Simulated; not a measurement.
# TiSn2: one candidate structure, part 2 of 3

Aim: relax TiSn2 from this start, TbCd2 type (P6/mmm, No. 191), and see where it ends.

DFT PBE, scalar-relativistic, plane waves, PAW.

### Step 3. Rough relaxation on the coarse mesh

The input, input.yaml:

```yaml
crystal:
  lattice:
    - [4.6454833742, 0.0, 0.0]
    - [-2.3227416871, 4.0231066149, 0.0]
    - [0.0, 0.0, 3.2674666987]
  atoms:
    - { symbol: Ti, position: [0.0, 0.0, 0.0] }
    - { symbol: Sn, position: [0.3333333333, 0.6666666667, 0.5] }
    - { symbol: Sn, position: [0.6666666667, 0.3333333333, 0.5] }
basis:
  ecutwfc: 420
kpoints:
  mp_grid: { grid: [6, 6, 6] }
hamiltonian:
  xc: pbe
scf:
  occupations: { method: gaussian, width: 0.1 }
  lower_state_search: "off"
output:
  forces: true
  stress: true
  eigenvalues: true
relax:
  adjacent_minimum: "off"
  f_tol: 0.04
  max_steps: 70
  cell: { stress_tol: 0.4 }
```

Command:

```
dft run input.yaml --threads 1 --pin off --max-ram 2560MiB --backend cpu --events-out ev --progress --plain --runs-dir out
```

The program printed:

```text
Warning: RAYON_NUM_THREADS=1 ignored (pool sized by the plan → 1); use --threads N
Engine: dft, aarch64-unknown-linux-gnu
Pseudopotentials: kind: paw
Pseudopotential: Ti, paw, valence charge 12, recommended cutoff 420 eV (normal), Ti.paw
Pseudopotential: Sn, paw, valence charge 14, recommended cutoff 420 eV (normal), Sn.paw
Functional definition: PBE
  parameter kappa = 0.804
  parameter beta = 0.06672455060314922
  exchange = pbe_x(kappa = kappa, mu = beta*pi^2/3)
  correlation = pbe_c(beta = beta)
Crystal: 3 atoms, lattice volume = 61.067 Å³
Basis set: ecut = 420 eV, 1241 PW (Γ), exchange–correlation on 64×64×48 points (8 copies of the dense FFT grid, shifted against one another)
Bands: 24, of which v1, the nominal top of the filled ones, is band 20 counted from 1 (19 counted from 0)
Symmetry: 24 space group operations
Space group: P6/mmm (ITA 191), of the structure as read, at distance tolerance 3.9e-5 Å
k-points: 28 of 216
Non-local potential: Ti, projectors of the file, l = 0: 3, l = 1: 2, l = 2: 3, l = 3: 1
Non-local potential: Sn, projectors of the file, l = 0: 2, l = 1: 2, l = 2: 2, l = 3: 2
PAW form: soft (Blöchl's): semilocal exchange-correlation on the pseudo side does not see the compensation charge
PAW one-centre angular grid: Ti, 590 points (default); XC on 64 Gauss nodes
PAW one-centre angular grid: Sn, 590 points (default); XC on 64 Gauss nodes
Initial density: superposition of atomic densities (neutral atoms: chi_scale 0, normalization atom), corrected by the library's trained network
Initial wavefunctions: pseudopotential atomic-orbital guess
Functional: x = pbe(κ = 0.804, μ = 0.2195149727645171), c = pbe(β = 0.06672455060314922)
SCF iter   1: F=—  HF=-14546.643156 eV  |F-HF|=—  |Δ(HF+E_count)|=         —  Δρ=8.80e-3  dr2=5.65e-2  ethr=1.77e-3  ⟨swp⟩=5.8  Hψ=3260  notcnv=0
preconditioner: auto → Kerker (q_TF=auto, 2.543 Å⁻¹)  [metal: Δε(μ)=0.020 eV  Ē_g=16.422 eV  σ=0.100 eV  W_gap=0.11  n_scr=20 (ndim 8)  ℏωp=26.9 eV  f_vac=0.000  D(μ)=6.76/eV (n_scr^D=82)]
SCF iter   2: F=—  HF=-14546.635732 eV  |F-HF|=—  |Δ(HF+E_count)|=   7.42e-3  Δρ=3.46e-3  dr2=1.02e-2  ethr=1.41e-4  ⟨swp⟩=1.7  Hψ=941  notcnv=0
SCF iter   3: F=—  HF=-14546.634445 eV  |F-HF|=—  |Δ(HF+E_count)|=   1.29e-3  Δρ=1.16e-3  dr2=9.80e-4  ethr=2.55e-5  ⟨swp⟩=2.0  Hψ=728  notcnv=0
SCF iter   4: F=—  HF=-14546.634299 eV  |F-HF|=—  |Δ(HF+E_count)|=   1.46e-4  Δρ=2.78e-4  dr2=5.50e-5  ethr=2.45e-6  ⟨swp⟩=2.0  Hψ=761  notcnv=0
SCF iter   5: F=—  HF=-14546.634286 eV  |F-HF|=—  |Δ(HF+E_count)|=   1.33e-5  Δρ=4.81e-5  dr2=1.15e-6  ethr=1.37e-7  ⟨swp⟩=2.0  Hψ=799  notcnv=0
SCF iter   6: F=—  HF=-14546.634286 eV  |F-HF|=—  |Δ(HF+E_count)|=   3.39e-7  Δρ=1.51e-5  dr2=1.38e-7  ethr=2.50e-10  ⟨swp⟩=6.4  Hψ=3049  notcnv=0
SCF iter   7: F=-14546.634286 eV  HF=-14546.634286 eV  |F-HF|=2.40e-9  |Δ(HF+E_count)|=   1.07e-8  Δρ=2.83e-6  dr2=5.58e-9  ethr=2.50e-10  ⟨swp⟩=4.1  Hψ=2092  notcnv=0
SCF 1 converged in 7 iterations: F = -14546.634286 eV  dr2 = 5.58e-9
relax step   1: F+E_penalty+E_count = -14546.63428616 eV  Δ(F+E_penalty+E_count) = +0.000e0 eV  max|allowed force component| = 1.850e-16 eV/Å  Δτ_max = 0.0000 Å  P = +13.045 GPa  Ω = 61.067 Å³  (7 SCF iters, dr2 threshold 1.00e-7 eV, accepted)
Crystal: 3 atoms, lattice volume = 66.010 Å³
Basis set: ecut = 420 eV, 1277 PW (Γ), exchange–correlation on 64×64×48 points (8 copies of the dense FFT grid, shifted against one another)
Initial density: handed on by an earlier stage of this run
Initial wavefunctions: those handed on with the density
iter 1 solved again at ethr=5.59e-4 eV; its pass at ethr=3.10e-3 eV (dr2=2.24e-1 eV) is discarded
SCF iter   1: F=—  HF=-14547.286888 eV  |F-HF|=—  |Δ(HF+E_count)|=         —  Δρ=1.31e-2  dr2=2.23e-1  ethr=5.59e-4  ⟨swp⟩=1.0  Hψ=4257  notcnv=0
preconditioner: auto → Kerker (q_TF=auto, 2.510 Å⁻¹)  [metal: Δε(μ)=0.032 eV  Ē_g=16.340 eV  σ=0.100 eV  W_gap=0.18  n_scr=20 (ndim 8)  ℏωp=25.9 eV  f_vac=0.000  D(μ)=3.83/eV (n_scr^D=44)]
SCF iter   2: F=—  HF=-14547.264207 eV  |F-HF|=—  |Δ(HF+E_count)|=   2.27e-2  Δρ=5.42e-3  dr2=3.87e-2  ethr=5.58e-4  ⟨swp⟩=2.0  Hψ=806  notcnv=0
SCF iter   3: F=—  HF=-14547.259766 eV  |F-HF|=—  |Δ(HF+E_count)|=   4.44e-3  Δρ=1.35e-3  dr2=8.28e-4  ethr=9.67e-5  ⟨swp⟩=2.0  Hψ=729  notcnv=0
SCF iter   4: F=—  HF=-14547.259683 eV  |F-HF|=—  |Δ(HF+E_count)|=   8.35e-5  Δρ=2.43e-4  dr2=3.99e-5  ethr=2.07e-6  ⟨swp⟩=2.0  Hψ=1212  notcnv=0
SCF iter   5: F=—  HF=-14547.259666 eV  |F-HF|=—  |Δ(HF+E_count)|=   1.67e-5  Δρ=6.73e-5  dr2=2.73e-6  ethr=9.97e-8  ⟨swp⟩=2.9  Hψ=1254  notcnv=0
SCF iter   6: F=-14547.259666 eV  HF=-14547.259666 eV  |F-HF|=7.95e-8  |Δ(HF+E_count)|=   3.18e-7  Δρ=1.90e-5  dr2=2.96e-7  ethr=7.50e-10  ⟨swp⟩=6.8  Hψ=3192  notcnv=0
SCF 2 converged in 6 iterations: F = -14547.259666 eV  dr2 = 2.96e-7
relax step   2: F+E_penalty+E_count = -14547.25966564 eV  Δ(F+E_penalty+E_count) = -6.254e-1 eV  max|allowed force component| = 7.401e-17 eV/Å  Δτ_max = 0.0000 Å  P = +3.439 GPa  Ω = 66.010 Å³  energy of the carried Pulay correction = -1.798e-3 eV  (6 SCF iters, dr2 threshold 3.00e-7 eV, accepted)
Crystal: 3 atoms, lattice volume = 66.458 Å³
Basis set: ecut = 420 eV, 1301 PW (Γ), exchange–correlation on 64×64×48 points (8 copies of the dense FFT grid, shifted against one another)
iter 1 solved again at ethr=1.93e-4 eV; its pass at ethr=3.10e-3 eV (dr2=7.72e-2 eV) is discarded
SCF iter   1: F=—  HF=-14547.626844 eV  |F-HF|=—  |Δ(HF+E_count)|=         —  Δρ=9.10e-3  dr2=7.75e-2  ethr=1.93e-4  ⟨swp⟩=1.0  Hψ=4059  notcnv=0
preconditioner: auto → Kerker (q_TF=auto, 2.507 Å⁻¹)  [metal: Δε(μ)=0.093 eV  Ē_g=16.172 eV  σ=0.100 eV  W_gap=0.48  n_scr=14 (ndim 8)  ℏωp=25.8 eV  f_vac=0.000  D(μ)=2.67/eV (n_scr^D=26)]
SCF iter   2: F=—  HF=-14547.617482 eV  |F-HF|=—  |Δ(HF+E_count)|=   9.36e-3  Δρ=4.93e-3  dr2=2.42e-2  ethr=1.93e-4  ⟨swp⟩=1.2  Hψ=681  notcnv=0
SCF iter   3: F=—  HF=-14547.613146 eV  |F-HF|=—  |Δ(HF+E_count)|=   4.34e-3  Δρ=9.17e-4  dr2=5.49e-4  ethr=6.04e-5  ⟨swp⟩=2.0  Hψ=736  notcnv=0
SCF iter   4: F=—  HF=-14547.613077 eV  |F-HF|=—  |Δ(HF+E_count)|=   6.93e-5  Δρ=2.40e-4  dr2=6.92e-5  ethr=1.37e-6  ⟨swp⟩=2.0  Hψ=1157  notcnv=0
SCF iter   5: F=—  HF=-14547.613039 eV  |F-HF|=—  |Δ(HF+E_count)|=   3.78e-5  Δρ=6.39e-5  dr2=1.79e-6  ethr=1.73e-7  ⟨swp⟩=2.0  Hψ=784  notcnv=0
SCF iter   6: F=-14547.613039 eV  HF=-14547.613039 eV  |F-HF|=1.46e-7  |Δ(HF+E_count)|=   1.28e-7  Δρ=1.70e-5  dr2=2.04e-7  ethr=7.50e-10  ⟨swp⟩=6.8  Hψ=3269  notcnv=0
SCF 3 converged in 6 iterations: F = -14547.613039 eV  dr2 = 2.04e-7
relax step   3: F+E_penalty+E_count = -14547.61303908 eV  Δ(F+E_penalty+E_count) = -3.534e-1 eV  max|allowed force component| = 1.850e-16 eV/Å  Δτ_max = 0.0000 Å  P = +0.823 GPa  Ω = 66.458 Å³  energy of the carried Pulay correction = -2.142e-3 eV  (6 SCF iters, dr2 threshold 3.00e-7 eV, accepted)
Crystal: 3 atoms, lattice volume = 65.462 Å³
Basis set: ecut = 420 eV, 1287 PW (Γ), exchange–correlation on 64×64×48 points (8 copies of the dense FFT grid, shifted against one another)
iter 1 solved again at ethr=9.99e-5 eV; its pass at ethr=3.10e-3 eV (dr2=4.00e-2 eV) is discarded
SCF iter   1: F=—  HF=-14547.761458 eV  |F-HF|=—  |Δ(HF+E_count)|=         —  Δρ=6.43e-3  dr2=4.09e-2  ethr=9.99e-5  ⟨swp⟩=1.7  Hψ=3890  notcnv=0
preconditioner: auto → Kerker (q_TF=auto, 2.513 Å⁻¹)  [metal: Δε(μ)=0.060 eV  Ē_g=16.286 eV  σ=0.100 eV  W_gap=0.32  n_scr=14 (ndim 8)  ℏωp=26.0 eV  f_vac=0.000  D(μ)=1.14/eV (n_scr^D=6)]
SCF iter   2: F=—  HF=-14547.754575 eV  |F-HF|=—  |Δ(HF+E_count)|=   6.88e-3  Δρ=4.12e-3  dr2=1.56e-2  ethr=9.99e-5  ⟨swp⟩=1.3  Hψ=686  notcnv=0
SCF iter   3: F=—  HF=-14547.750468 eV  |F-HF|=—  |Δ(HF+E_count)|=   4.11e-3  Δρ=1.88e-3  dr2=3.76e-3  ethr=3.91e-5  ⟨swp⟩=2.1  Hψ=1274  notcnv=0
SCF iter   4: F=—  HF=-14547.749899 eV  |F-HF|=—  |Δ(HF+E_count)|=   5.69e-4  Δρ=5.09e-4  dr2=9.27e-5  ethr=9.40e-6  ⟨swp⟩=2.0  Hψ=749  notcnv=0
SCF iter   5: F=—  HF=-14547.749851 eV  |F-HF|=—  |Δ(HF+E_count)|=   4.77e-5  Δρ=1.09e-4  dr2=1.17e-5  ethr=2.32e-7  ⟨swp⟩=2.0  Hψ=1228  notcnv=0
SCF iter   6: F=—  HF=-14547.749849 eV  |F-HF|=—  |Δ(HF+E_count)|=   1.71e-6  Δρ=4.27e-5  dr2=8.94e-7  ethr=2.93e-8  ⟨swp⟩=2.0  Hψ=1160  notcnv=0
SCF iter   7: F=-14547.749849 eV  HF=-14547.749849 eV  |F-HF|=1.83e-8  |Δ(HF+E_count)|=   1.21e-7  Δρ=7.58e-6  dr2=4.50e-8  ethr=7.50e-10  ⟨swp⟩=5.9  Hψ=3016  notcnv=0
SCF 4 converged in 7 iterations: F = -14547.749849 eV  dr2 = 4.50e-8
relax step   4: F+E_penalty+E_count = -14547.74984894 eV  Δ(F+E_penalty+E_count) = -1.368e-1 eV  max|allowed force component| = 5.551e-17 eV/Å  Δτ_max = 0.0000 Å  P = +1.618 GPa  Ω = 65.462 Å³  energy of the carried Pulay correction = -2.000e-3 eV  (7 SCF iters, dr2 threshold 3.00e-7 eV, accepted)
Crystal: 3 atoms, lattice volume = 67.296 Å³
iter 1 solved again at ethr=5.56e-5 eV; its pass at ethr=3.10e-3 eV (dr2=2.23e-2 eV) is discarded
SCF iter   1: F=—  HF=-14547.758706 eV  |F-HF|=—  |Δ(HF+E_count)|=         —  Δρ=3.31e-3  dr2=2.22e-2  ethr=5.56e-5  ⟨swp⟩=1.0  Hψ=3872  notcnv=0
preconditioner: auto → none  [insulator: Δε(μ)=0.113 eV  Ē_g=16.312 eV  σ=0.100 eV  W_gap=0.52  n_scr=14 (ndim 8)  ℏωp=25.6 eV  f_vac=0.000  D(μ)=1.95/eV (n_scr^D=8)  ε∞_Penn≈3.5]
SCF iter   2: F=—  HF=-14547.755573 eV  |F-HF|=—  |Δ(HF+E_count)|=   3.13e-3  Δρ=6.62e-4  dr2=3.18e-4  ethr=5.54e-5  ⟨swp⟩=2.0  Hψ=748  notcnv=0
SCF iter   3: F=—  HF=-14547.755544 eV  |F-HF|=—  |Δ(HF+E_count)|=   2.95e-5  Δρ=1.85e-4  dr2=1.41e-5  ethr=7.95e-7  ⟨swp⟩=2.1  Hψ=1246  notcnv=0
SCF iter   4: F=—  HF=-14547.755485 eV  |F-HF|=—  |Δ(HF+E_count)|=   5.87e-5  Δρ=6.02e-5  dr2=1.07e-6  ethr=3.53e-8  ⟨swp⟩=2.0  Hψ=786  notcnv=0
iter 5 did not close the SCF: its close was put off for the readings that it lacked (scf_convergence_deferred on its scf_iter line)
SCF iter   5: F=-14547.755486 eV  HF=-14547.755486 eV  |F-HF|=5.36e-9  |Δ(HF+E_count)|=   1.02e-6  Δρ=4.91e-6  dr2=6.44e-9  ethr=2.68e-9  ⟨swp⟩=3.0  Hψ=1256  notcnv=0
SCF iter   6: F=-14547.755486 eV  HF=-14547.755486 eV  |F-HF|=2.36e-11  |Δ(HF+E_count)|=   6.91e-9  Δρ=1.11e-6  dr2=4.49e-10  ethr=1.61e-11  ⟨swp⟩=2.4  Hψ=2292  notcnv=0
SCF 5 converged in 6 iterations: F = -14547.755486 eV  dr2 = 4.49e-10
relax step   5: F+E_penalty+E_count = -14547.75548613 eV  Δ(F+E_penalty+E_count) = -5.637e-3 eV  max|allowed force component| = 1.419e-16 eV/Å  Δτ_max = 0.0000 Å  P = -0.554 GPa  Ω = 67.296 Å³  energy of the carried Pulay correction = -2.602e-3 eV  (6 SCF iters, dr2 threshold 3.00e-7 eV, accepted)
Crystal: 3 atoms, lattice volume = 66.788 Å³
iter 1 solved again at ethr=3.95e-6 eV; its pass at ethr=3.10e-3 eV (dr2=1.58e-3 eV) is discarded
SCF iter   1: F=—  HF=-14547.756823 eV  |F-HF|=—  |Δ(HF+E_count)|=         —  Δρ=8.65e-4  dr2=1.50e-3  ethr=3.95e-6  ⟨swp⟩=2.0  Hψ=3594  notcnv=0
preconditioner: auto → none  [insulator: Δε(μ)=0.114 eV  Ē_g=16.237 eV  σ=0.100 eV  W_gap=0.55  n_scr=14 (ndim 8)  ℏωp=25.7 eV  f_vac=0.000  D(μ)=1.58/eV (n_scr^D=6)  ε∞_Penn≈3.5]
SCF iter   2: F=—  HF=-14547.756608 eV  |F-HF|=—  |Δ(HF+E_count)|=   2.16e-4  Δρ=1.51e-4  dr2=1.53e-5  ethr=3.75e-6  ⟨swp⟩=2.0  Hψ=753  notcnv=0
SCF iter   3: F=—  HF=-14547.756542 eV  |F-HF|=—  |Δ(HF+E_count)|=   6.57e-5  Δρ=5.00e-5  dr2=7.46e-7  ethr=3.82e-8  ⟨swp⟩=2.0  Hψ=930  notcnv=0
iter 4 did not close the SCF: its close was put off for the readings that it lacked (scf_convergence_deferred on its scf_iter line)
SCF iter   4: F=-14547.756542 eV  HF=-14547.756542 eV  |F-HF|=1.93e-8  |Δ(HF+E_count)|=   4.43e-7  Δρ=1.13e-5  dr2=4.10e-8  ethr=1.87e-9  ⟨swp⟩=2.0  Hψ=1110  notcnv=0
iter 5 did not close the SCF: its close was put off for the readings that it lacked (scf_convergence_deferred on its scf_iter line)
SCF iter   5: F=-14547.756542 eV  HF=-14547.756542 eV  |F-HF|=1.64e-10  |Δ(HF+E_count)|=   2.95e-8  Δρ=9.06e-7  dr2=2.61e-10  ethr=1.03e-10  ⟨swp⟩=2.8  Hψ=1252  notcnv=0
SCF iter   6: F=-14547.756542 eV  HF=-14547.756542 eV  |F-HF|=3.27e-11  |Δ(HF+E_count)|=  2.91e-11  Δρ=2.70e-7  dr2=3.96e-11  ethr=1.00e-12  ⟨swp⟩=1.2  Hψ=2057  notcnv=0
SCF 6 converged in 6 iterations: F = -14547.756542 eV  dr2 = 3.96e-11
relax step   6: F+E_penalty+E_count = -14547.75654239 eV  Δ(F+E_penalty+E_count) = -1.056e-3 eV  max|allowed force component| = 7.401e-17 eV/Å  Δτ_max = 0.0000 Å  P = +0.021 GPa  Ω = 66.788 Å³  energy of the carried Pulay correction = -2.437e-3 eV  (6 SCF iters, dr2 threshold 3.00e-7 eV, accepted)
Basis set: ecut = 420 eV, 1287 PW (Γ), exchange–correlation on 72×72×40 points (8 copies of the dense FFT grid, shifted against one another)
Initial wavefunctions: pseudopotential atomic-orbital guess (no wavefunctions were taken with the density)
iter 1 solved again at ethr=3.26e-8 eV; its pass at ethr=3.10e-3 eV (dr2=1.31e-5 eV) is discarded
SCF iter   1: F=—  HF=-14547.762755 eV  |F-HF|=—  |Δ(HF+E_count)|=         —  Δρ=3.63e-4  dr2=7.91e-6  ethr=3.26e-8  ⟨swp⟩=3.5  Hψ=4979  notcnv=0
preconditioner: auto → none  [insulator: Δε(μ)=0.114 eV  Ē_g=16.258 eV  σ=0.100 eV  W_gap=0.54  n_scr=14 (ndim 8)  ℏωp=25.7 eV  f_vac=0.000  D(μ)=1.64/eV (n_scr^D=6)  ε∞_Penn≈3.5]
SCF iter   2: F=—  HF=-14547.762883 eV  |F-HF|=—  |Δ(HF+E_count)|=   1.28e-4  Δρ=1.76e-4  dr2=1.93e-6  ethr=1.98e-8  ⟨swp⟩=2.0  Hψ=1241  notcnv=0
SCF iter   3: F=—  HF=-14547.762923 eV  |F-HF|=—  |Δ(HF+E_count)|=   4.04e-5  Δρ=2.40e-5  dr2=1.28e-7  ethr=4.83e-9  ⟨swp⟩=2.0  Hψ=1234  notcnv=0
SCF iter   4: F=—  HF=-14547.762924 eV  |F-HF|=—  |Δ(HF+E_count)|=   6.22e-7  Δρ=3.50e-6  dr2=3.01e-9  ethr=3.20e-10  ⟨swp⟩=2.0  Hψ=1242  notcnv=0
iter 5 did not close the SCF: its close was put off for the readings that it lacked (scf_convergence_deferred on its scf_iter line)
SCF iter   5: F=-14547.762924 eV  HF=-14547.762924 eV  |F-HF|=7.28e-11  |Δ(HF+E_count)|=   8.59e-9  Δρ=7.86e-7  dr2=3.39e-10  ethr=7.52e-12  ⟨swp⟩=2.0  Hψ=1199  notcnv=0
SCF iter   6: F=-14547.762924 eV  HF=-14547.762924 eV  |F-HF|=3.64e-12  |Δ(HF+E_count)|=  1.93e-10  Δρ=2.04e-7  dr2=1.64e-11  ethr=1.00e-12  ⟨swp⟩=2.0  Hψ=2435  notcnv=0
SCF 7 converged in 6 iterations: F = -14547.762924 eV  dr2 = 1.64e-11
relax step   7: F+E_penalty+E_count = -14547.76292400 eV  Δ(F+E_penalty+E_count) = -6.382e-3 eV  max|allowed force component| = 3.701e-17 eV/Å  Δτ_max = 0.0000 Å  P = +0.168 GPa  Ω = 66.788 Å³  stress off target by 2.50e-1 GPa  SCF on the basis re-selected at this cell (its energy is not comparable with the rows above)  (6 SCF iters)
basis re-selected at this cell: Δ(F+E_penalty+E_count) = -6.382e-3 eV, ΔP = +0.147 GPa vs the last step (what re-selecting the basis moved, of the pressure what is left beyond the Pulay correction that the steps carried, after the strain that the cell walked since its last selection, with what the two solves' SCF thresholds leave and, on support functions, any second-order correction that the steps lacked; it is no measure of the basis error at this ecutwfc). The dense FFT grid was sized anew with the basis: this SCF ran on 36×36×20 points, the steps before it on 32×32×24, so part of this shift can come from that change (see relax.cell in the input reference). This SCF's stress stands 2.50e-1 GPa from its target on what of the cell is left free (relax.cell.stress_tol is 4.00e-1 GPa) and its largest allowed force component is 3.70e-17 eV/Å (relax.f_tol is 4.00e-2 eV/Å): within both
SCF converged after 6 iterations
Free energy (F): -14547.762924 eV
Harris-Foulkes:  -14547.762924 eV  (|F-HF|=3.64e-12)
Internal energy: -14547.754708 eV  (E = F + TS)
E sigma→0 (E₀):  -14547.758816 eV
Entropy (-TS):   -0.008216 eV (-2.739 meV/atom)
Fermi energy:    12.817355 eV
--- Per-component energies (eV) ---
  E_band       = -282.259891
  E_kinetic    = 646.433172
  E_local      = -2352.141525  (includes V_loc(G=0)·N_el)
  E_nonlocal   = -53.867735
  E_hartree    = 1338.851928
  E_xc         = -862.206927
  E_vxc        = -313.885265  (∫ρ·V_xc dr)
  E_paw        = -9323.535180  (= ΣΔE_a)
  E_vpaw       = -886.502516  (= ΣTr[D̂ρ^β])
  E_aug_tail   = 0.000116  (compensation charges beyond the density's cutoff)
  E_ewald      = -3941.288558
  E_smearing   = -0.008216  (= −TS)
  E_closure    = -0.000000  (closes the sum)
  Σ components = -14547.762924   (vs F -14547.762924, Δ=0.00e0)
--- Forces (eV/Å), atoms counted from 1 ---
  atom   1  Ti     0.00000000     0.00000000     0.00000000
  atom   2  Sn     0.00000000     0.00000000     0.00000000
  atom   3  Sn     0.00000000    -0.00000000     0.00000000
  max |Σ_I F_I| component: 4.21e-30 eV/Å
--- Stress (GPa, compression-positive) ---
        0.249510       0.000000       0.000000
       -0.000000       0.249510       0.000000
        0.000000       0.000000       0.004479
  P = ⅓ Tr σ = 0.1678 GPa (1.678 kbar)
--- Band table (eV; the first three rows and the last of 28) ---
  k-point 0: bands = ["-44.4009", "-20.7534", "-20.7534", "-20.2985", "-9.1613", "-9.0103", "-8.8255", "-8.8255", "-8.7089", "-8.7089", "-8.6979", "-8.6979", "-8.6234", "-8.6234", "1.2908", "7.0599", "8.8807", "8.8807", "11.5297", "11.9556", "11.9556", "14.6905", "14.6905", "14.8632"]
  k-point 1: bands = ["-44.3908", "-20.7436", "-20.7436", "-20.3880", "-9.0355", "-8.8714", "-8.8205", "-8.8205", "-8.7644", "-8.7644", "-8.6946", "-8.6946", "-8.6671", "-8.6671", "1.8127", "7.5409", "9.4021", "9.4021", "11.9605", "11.9605", "12.0901", "14.8111", "14.8111", "14.8814"]
  k-point 2: bands = ["-44.3706", "-20.7239", "-20.7239", "-20.5641", "-8.8782", "-8.8782", "-8.8052", "-8.8052", "-8.7827", "-8.7609", "-8.7609", "-8.6802", "-8.6802", "-8.5881", "3.3837", "9.0570", "10.0944", "10.8493", "10.8493", "11.7854", "11.7854", "14.3609", "14.3609", "14.5865"]
  k-point 27: bands = ["-44.3604", "-20.7144", "-20.7144", "-20.6504", "-8.9504", "-8.9105", "-8.8692", "-8.8692", "-8.7881", "-8.7832", "-8.7832", "-8.5545", "-8.5008", "-8.5008", "6.9591", "6.9591", "8.9787", "8.9787", "10.3952", "12.8450", "13.0561", "13.0561", "13.7947", "13.7947"]
--- Relaxed structure (6 steps of the walk, 6 accepted, 1 SCFs on fresh bases) ---
  F+E_penalty+E_count = -14547.76292400 eV   max|allowed force component| = 3.701e-17 eV/Å   (the final SCF, on the basis selected at the relaxed cell)
  cell:  # Å, volume = 66.7879 Å³
    - [5.157514699310986, 0.0, 0.0]
    - [-2.578757349655493, 4.466538749994974, 0.0]
    - [0.0, 0.0, 2.8992519383024216]
  atoms:
    - { symbol: Ti, position: [2.064126004464719e-34, 2.1276315695942203e-35, 0.0] }
    - { symbol: Sn, position: [0.3333333333333333, 0.6666666666666666, 0.5] }
    - { symbol: Sn, position: [0.6666666666666665, 0.3333333333333333, 0.5] }
```

It took 17 s on 1 thread of Arm Neoverse V2, shared host; peak memory 0.35 GiB.

Relaxation path:

```
step  energy from step 1 (eV/cell)  largest force component (eV/Å)  pressure (GPa)  volume (Å³)
   1                        0.0000                          0.0000           13.05        61.07
   2                       -0.6254                          0.0000            3.44        66.01
   3                       -0.9788                          0.0000            0.82        66.46
   4                       -1.1156                          0.0000            1.62        65.46
   5                       -1.1212                          0.0000           -0.55        67.30
   6                       -1.1223                          0.0000            0.02        66.79
   7                       -1.1286                          0.0000            0.17        66.79
```

Step 1 is the start. Step 7 repeats the geometry before it on a plane-wave basis chosen anew for that cell, so its energy need not be comparable with the rows above.

|  | before | after | change |
| --- | --- | --- | --- |
| a (Å) | 4.645 | 5.158 | +11.0 % |
| b (Å) | 4.645 | 5.158 | +11.0 % |
| c (Å) | 3.267 | 2.899 | -11.3 % |
| volume (Å³/atom) | 20.36 | 22.26 | +9.4 % |
| shortest distance (Å) | 2.682 | 2.899 | +8.1 % |
| space group (0.01 Å) | P6/mmm | P6/mmm | same |

The run keeps the 24 symmetry operations of the start, so it could not have lowered the symmetry.

(Continued in part 3 of 3.)
